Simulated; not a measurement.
# YbN (WC type): the equilibrium volume

At what volume is YbN (WC type) free of pressure? The start comes from a prototype table, not from a measured structure.

Method: DFT PBE+U (U_eff = 6 eV on Yb 4f), scalar-relativistic, plane waves, PAW.

2 further runs of the same task are left out: 2 that didn't finish. Runs told in other sessions of the task aren't counted.

### 1 The system as given

Symmetry: P-6m2, No. 187, hexagonal system. The conventional cell has a = 3.212 Å, b = 3.212 Å, c = 3.135 Å, α = 90.00°, β = 90.00°, γ = 120.00°. Around Yb (site symmetry -6m2) lie 6 N at 2.43 Å. N (site symmetry -6m2) is surrounded by 6 Yb at 2.43 Å.

Coordinates:

```cif
data_structure
_symmetry_space_group_name_H-M 'P-6m2'
_symmetry_Int_Tables_number 187
_cell_length_a 3.2119
_cell_length_b 3.2119
_cell_length_c 3.1346
_cell_angle_alpha 90.000
_cell_angle_beta 90.000
_cell_angle_gamma 120.000
_cell_volume 28.00
loop_
_atom_site_label
_atom_site_type_symbol
_atom_site_symmetry_multiplicity
_atom_site_Wyckoff_symbol
_atom_site_fract_x
_atom_site_fract_y
_atom_site_fract_z
_atom_site_occupancy
Yb1 Yb 1 a 0.00000 0.00000 0.00000 1
N1 N 1 f 0.66667 0.33333 0.50000 1
```

Starting moments: Yb 1.00 μB.

### 2 A coarse mesh, to find the state of the open shells

Contents of input.yaml:

```yaml
crystal:
  lattice:
    - [3.211872999, 0.0, 0.0]
    - [-1.6059364995, 2.7815636109, 0.0]
    - [0.0, 0.0, 3.1346289176]
  atoms:
    - { symbol: Yb, position: [0.0, 0.0, 0.0], spin: 1.0 }
    - { symbol: "N", position: [0.6666666667, 0.3333333333, 0.5] }
basis:
  ecutwfc: 420
  ecutrho_ratio: 4
kpoints:
  mp_grid: { grid: [5, 5, 5] }
hamiltonian:
  xc: pbe
  hubbard: { sites: [{ species: Yb, l: f, u_eff: 6.0 }] }
scf:
  occupations: { method: gaussian, width: 0.05 }
output:
  forces: true
  stress: true
  eigenvalues: true
  populations: true
  hubbard: { sites: [{ species: Yb, l: f }] }
magnetization:
  spin_polarized: true
```

The run is started by

```
$ dft run input.yaml --threads 2 --pin off --max-ram 2662MiB --backend cpu --events-out ev --progress --plain --runs-dir out
```

Standard output, shortened:

```text
Warning: RAYON_NUM_THREADS=2 ignored (pool sized by the plan → 2); use --threads N
Yb: projections on atomic orbitals take those of the free atom [Kr 4d10] 4f14 5s2 5p6 5d0 6s2, of charge +0.00 (hamiltonian.pseudopotentials.projection_atoms); the dataset's partial waves leave at most 1.5e-4 of an orbital's norm unspanned inside its sphere
N: projections on atomic orbitals take those of the free atom [He] 2s2 2p3, of charge +0.00 (hamiltonian.pseudopotentials.projection_atoms); the dataset's partial waves leave at most 9.3e-9 of an orbital's norm unspanned inside its sphere
[...]
Pseudopotentials: kind: paw
Pseudopotential: Yb, paw, valence charge 24, recommended cutoff 420 eV (normal), Yb.paw
[...]
Occupation matrices written to <dir>
--- Löwdin populations: 2 sites ---
  site symbol       q [e]    m [muB]
     0     Yb     23.3871     0.9336
     1      N      5.5507     0.0644
  spilling = 0.002143 (of n_electrons = 29.000000)
--- Occupation matrices: 1 shell (run DFT+U table (all-electron-ortho-atomic); ε = 2.94e-3) ---
  Yb0 f_4F: site group D3h (-6m2)
  Yb0 f_4F up     Tr n = 6.9832  λ = 0.997 0.998 0.998 0.998 0.998 0.998 0.998  [7× z3 0.14 E''(0.29)]
  Yb0 f_4F dn     Tr n = 6.0592  λ = 0.072 0.998 0.998 0.998 0.998 0.998 0.998  [xyz 1.00 E''(1.00) | 6× z3 0.17 E'(0.33)]
  Tr n, λ and their labels are of the run-group-symmetrised matrices; stabiliser: 4 of 24 elements of G0×{1,Θ} (closed), max defect 3.7e-15 at τ = 6.2e-4
```

Wall time 11 s (2 threads of Arm Neoverse V2, shared host); peak memory 0.35 GiB.

Result: volume 14.002 Å³/atom, pressure -0.95 GPa, metallic, spin moments in the atoms' spheres Yb 0.95 μB.

### 3 The same volume on a finer mesh

Edit input.yaml of step 2 so:

```diff
@@ -12,3 +12,3 @@
 kpoints:
-  mp_grid: { grid: [5, 5, 5] }
+  mp_grid: { grid: [10, 10, 10] }
 hamiltonian:
@@ -18,2 +18,3 @@
   occupations: { method: gaussian, width: 0.05 }
+  lower_state_search: "off"
 output:
@@ -26 +27,7 @@
   spin_polarized: true
+checkpoint:
+  read: start.run
+  write: ck
+  compress: false
+  write_wavefunctions: false
+  write_every: 100000
```

start.run holds the state that an earlier run reached from these same starting moments.

The run is started by

```
$ dft run input.yaml --threads 2 --pin off --max-ram 2662MiB --backend cpu --events-out ev --progress --plain --runs-dir out
```

Standard output:

```text
checkpoint.read: the saved state is not known to keep all of this run's symmetry; the run is made under 4 of its 12 symmetry operations, on 186 k-points of its mesh in the place of 84
Warning: RAYON_NUM_THREADS=2 ignored (pool sized by the plan → 2); use --threads N
Yb: projections on atomic orbitals take those of the free atom [Kr 4d10] 4f14 5s2 5p6 5d0 6s2, of charge +0.00 (hamiltonian.pseudopotentials.projection_atoms); the dataset's partial waves leave at most 1.5e-4 of an orbital's norm unspanned inside its sphere
N: projections on atomic orbitals take those of the free atom [He] 2s2 2p3, of charge +0.00 (hamiltonian.pseudopotentials.projection_atoms); the dataset's partial waves leave at most 9.3e-9 of an orbital's norm unspanned inside its sphere
Engine: dft, aarch64-unknown-linux-gnu
[... 2 set-up lines as earlier in the session ...]
Pseudopotential: N, paw, valence charge 5, recommended cutoff 420 eV (normal), N.paw
Functional definition: PBE
  parameter kappa = 0.804
  parameter beta = 0.06672455060314922
  exchange = pbe_x(kappa = kappa, mu = beta*pi^2/3)
  correlation = pbe_c(beta = beta)
Crystal: 2 atoms, lattice volume = 28.005 Å³
Basis set: ecut = 420 eV, 551 PW (Γ), exchange–correlation on 48×48×48 points (8 copies of the dense FFT grid, shifted against one another)
Bands: 19, of which v1, the nominal top of the filled ones, is band 15 counted from 1 (14 counted from 0)
Symmetry: 4 space group operations
k-points: 186 of 1000 (time reversal used)
Non-local potential: Yb, projectors of the file, l = 0: 3, l = 1: 2, l = 2: 2, l = 3: 3
Non-local potential: N, projectors of the file, l = 0: 2, l = 1: 2, l = 2: 1
PAW form: soft (Blöchl's): semilocal exchange-correlation on the pseudo side does not see the compensation charge
PAW one-centre angular grid: Yb, 590 points (default); XC on 64 Gauss nodes
PAW one-centre angular grid: N, 110 points (default); XC on 64 Gauss nodes
Initial density: read from a saved state, or passed on in memory by an earlier SCF of this step, an earlier step, the calling program or the single point that the run made first
Stability of the state it starts from, as read at its close in the collinear treatment: not read negative (Ritz values of 1 − χ₀K, real part plus size of imaginary part, from 0.37 to 0.58, by its mixing steps under the symmetry group of the SCF that read it); nothing settles its magnetic order
Starting moments: Σ|m| = 1 μB on 1 of 2 sites; this step starts from the density that it was given
Initial wavefunctions: pseudopotential atomic-orbital guess
Functional: x = pbe(κ = 0.804, μ = 0.2195149727645171), c = pbe(β = 0.06672455060314922)
iter 1 solved again at ethr=8.90e-7 eV; its pass at ethr=3.10e-3 eV (dr2=2.58e-4 eV) is discarded
SCF iter   1: F=—  HF=-14179.494982 eV  |F-HF|=—  |Δ(HF+E_count)|=         —  Δρ=6.52e-4 (↑6.52e-4 ↓4.37e-4)  dr2=2.34e-4  dr2_m=3.28e-5  M=1.000 μB ∫|m|=1.020 μB  β_m=0.30  ethr=8.90e-7  ⟨swp⟩=3.8  Hψ=61235  notcnv=0
preconditioner: auto → none  [insulator: Δε(μ)=0.088 eV  Ē_g=14.800 eV  σ=0.050 eV  W_gap=0.75  n_scr=8 (ndim 8)  ℏωp=36.5 eV  f_vac=0.000  D(μ)=0.07/eV (n_scr^D=0)  ε∞_Penn≈7.1]
SCF iter   2: F=—  HF=-14179.494953 eV  |F-HF|=—  |Δ(HF+E_count)|=   2.93e-5  Δρ=4.99e-4 (↑2.53e-4 ↓4.99e-4)  dr2=4.15e-5  dr2_m=2.75e-5  M=1.000 μB ∫|m|=1.020 μB  β_m=0.33  ethr=8.08e-7  ⟨swp⟩=2.0  Hψ=10688  notcnv=0
SCF iter   3: F=—  HF=-14179.494963 eV  |F-HF|=—  |Δ(HF+E_count)|=   1.03e-5  Δρ=2.57e-4 (↑2.57e-4 ↓2.01e-4)  dr2=9.81e-6  dr2_m=1.14e-5  M=1.000 μB ∫|m|=1.019 μB  β_m=0.40  ethr=1.43e-7  ⟨swp⟩=2.3  Hψ=12058  notcnv=0
SCF iter   4: F=—  HF=-14179.494978 eV  |F-HF|=—  |Δ(HF+E_count)|=   1.48e-5  Δρ=3.35e-4 (↑1.13e-4 ↓3.35e-4)  dr2=2.21e-5  dr2_m=9.97e-6  M=1.000 μB ∫|m|=1.020 μB  β_m=0.30  ethr=3.38e-8  ⟨swp⟩=2.2  Hψ=12694  notcnv=0
SCF iter   5: F=—  HF=-14179.494981 eV  |F-HF|=—  |Δ(HF+E_count)|=   2.82e-6  Δρ=8.76e-5 (↑5.31e-5 ↓8.76e-5)  dr2=4.94e-7  dr2_m=1.21e-6  M=1.000 μB ∫|m|=1.019 μB  β_m=0.69  ethr=3.38e-8  ⟨swp⟩=2.1  Hψ=12646  notcnv=0
iter 6 did not close the SCF: its close was put off for a magnetic moment that had not settled (scf_convergence_deferred on its scf_iter line)
SCF iter   6: F=-14179.494983 eV  HF=-14179.494983 eV  |F-HF|=6.34e-8  |Δ(HF+E_count)|=   1.68e-6  Δρ=1.73e-5 (↑8.92e-6 ↓1.73e-5)  dr2=9.39e-8  dr2_m=2.93e-8  M=1.000 μB ∫|m|=1.019 μB  β_m=0.71  ethr=3.45e-10  ⟨swp⟩=5.9  Hψ=47984  notcnv=0
SCF iter   7: F=-14179.494983 eV  HF=-14179.494983 eV  |F-HF|=9.48e-10  |Δ(HF+E_count)|=   1.33e-8  Δρ=5.09e-6 (↑3.43e-6 ↓5.09e-6)  dr2=5.01e-9  dr2_m=3.41e-9  M=1.000 μB ∫|m|=1.019 μB  ethr=3.24e-10  ⟨swp⟩=3.7  Hψ=32507  notcnv=0
SCF 1 converged in 7 iterations: F = -14179.494983 eV  dr2 = 5.01e-9
SCF converged after 7 iterations
Magnetization: 1.0004 μB (15.0002 up, 13.9998 down)
Absolute magnetization: 1.0173 μB (∫|ρ↑−ρ↓|, with the PAW one-centre terms)
Spin contamination: 0.0005 ħ² per cell (⟨S²⟩ above its minimum at these occupations)
Per-site moments (μB) at R_I (Å): [(0.9505689780375354, 1.0015500000037358), (0.036674537427510326, 1.0015500000037358)]
Free energy (F): -14179.494983 eV
Harris-Foulkes:  -14179.494983 eV  (|F-HF|=9.48e-10)
Internal energy: -14179.494905 eV  (E = F + TS)
E sigma→0 (E₀):  -14179.494944 eV
Entropy (-TS):   -0.000078 eV (-0.039 meV/atom)
Fermi energy:    16.017068 eV
--- Per-component energies (eV) ---
  E_band       = 90.050438
  E_kinetic    = 504.835713
  E_local      = -5358.634506  (includes V_loc(G=0)·N_el)
  E_nonlocal   = 541.963617
  E_hartree    = 2294.476372
  E_xc         = -233.998702
  E_vxc        = -293.649941  (∫ρ·V_xc dr)
  E_hubbard    = 0.281884  (on-site DFT+U / exact-exchange correction)
  E_vhub       = -38.552794  (the Hubbard potential's part of the band-sum identity)
  E_paw        = -7450.997875  (= ΣΔE_a)
  E_vpaw       = 145.132393  (= ΣTr[D̂ρ^β])
  E_aug_tail   = 0.000097  (compensation charges beyond the density's cutoff)
  E_ewald      = -4477.421505
  E_smearing   = -0.000078  (= −TS)
  E_closure    = -0.000000  (closes the sum)
  Σ components = -14179.494983   (vs F -14179.494983, Δ=0.00e0)
--- Forces (eV/Å), atoms counted from 1 ---
  atom   1  Yb     0.00000000    -0.08711126     0.00000000
  atom   2  N      0.00000000     0.08730165     0.00000000
  max |Σ_I F_I| component: 1.90e-4 eV/Å
--- Stress (GPa, compression-positive) ---
        9.609869       0.000000      -0.000000
        0.000000      10.964294      -0.000000
       -0.000000      -0.000000     -23.715031
  P = ⅓ Tr σ = -1.0470 GPa (-10.470 kbar)
--- Band table (eV; the first three rows and the last of 372) ---
  k-point 0 ↑: bands = ["-37.1347", "-8.6261", "-8.6225", "-8.4946", "2.3512", "8.3132", "9.3352", "9.4590", "9.4627", "9.5302", "9.5736", "9.6055", "14.8767", "14.9471", "15.9577", "16.0439", "19.6210", "22.2073", "22.3386"]
  k-point 1 ↑: bands = ["-37.1306", "-8.6189", "-8.6153", "-8.5887", "2.5116", "8.3056", "9.3350", "9.4515", "9.4652", "9.5383", "9.5620", "9.6083", "14.6853", "14.9444", "15.0161", "17.2544", "19.9505", "21.6888", "21.8001"]
  k-point 2 ↑: bands = ["-37.1197", "-8.8259", "-8.6000", "-8.5964", "2.9398", "8.2863", "9.3293", "9.4249", "9.4809", "9.5334", "9.5649", "9.6170", "13.3488", "15.1224", "15.1963", "18.5384", "20.8052", "20.8114", "20.9161"]
  k-point 185 ↓: bands = ["-36.6124", "-9.0065", "-8.8222", "-8.6112", "3.7757", "9.8422", "9.8973", "9.9021", "10.2542", "10.2994", "10.3007", "12.6077", "13.0537", "15.0922", "16.1346", "18.3743", "22.7681", "24.1073", "25.2938"]
Occupation matrices written to <dir>
--- Löwdin populations: 2 sites ---
  site symbol       q [e]    m [muB]
     0     Yb     23.3856     0.9366
     1      N      5.5495     0.0569
  spilling = 0.002238 (of n_electrons = 29.000000)
--- Occupation matrices: 1 shell (run DFT+U table (all-electron-ortho-atomic); ε = 2.15e-3) ---
  Yb0 f_4F: site group D3h (-6m2)
  Yb0 f_4F up     Tr n = 6.9830  λ = 0.997 0.998 0.998 0.998 0.998 0.998 0.998  [7× z3 0.14 E''(0.29)]
  Yb0 f_4F dn     Tr n = 6.0558  λ = 0.069 0.998 0.998 0.998 0.998 0.998 0.998  [xyz 1.00 E''(1.00) | 6× z3 0.17 E'(0.33)]
  Tr n, λ and their labels are of the run-group-symmetrised matrices; stabiliser: 4 of 24 elements of G0×{1,Θ} (closed), max defect 3.7e-15 at τ = 4.6e-4
```

Wall time 14 s (2 threads of Arm Neoverse V2, shared host); peak memory 0.51 GiB.

In short: volume 14.002 Å³/atom, pressure -1.05 GPa, a metal on this mesh, spin moments in the atoms' spheres Yb 0.95 μB.

(Continued in part 2 of 2.)
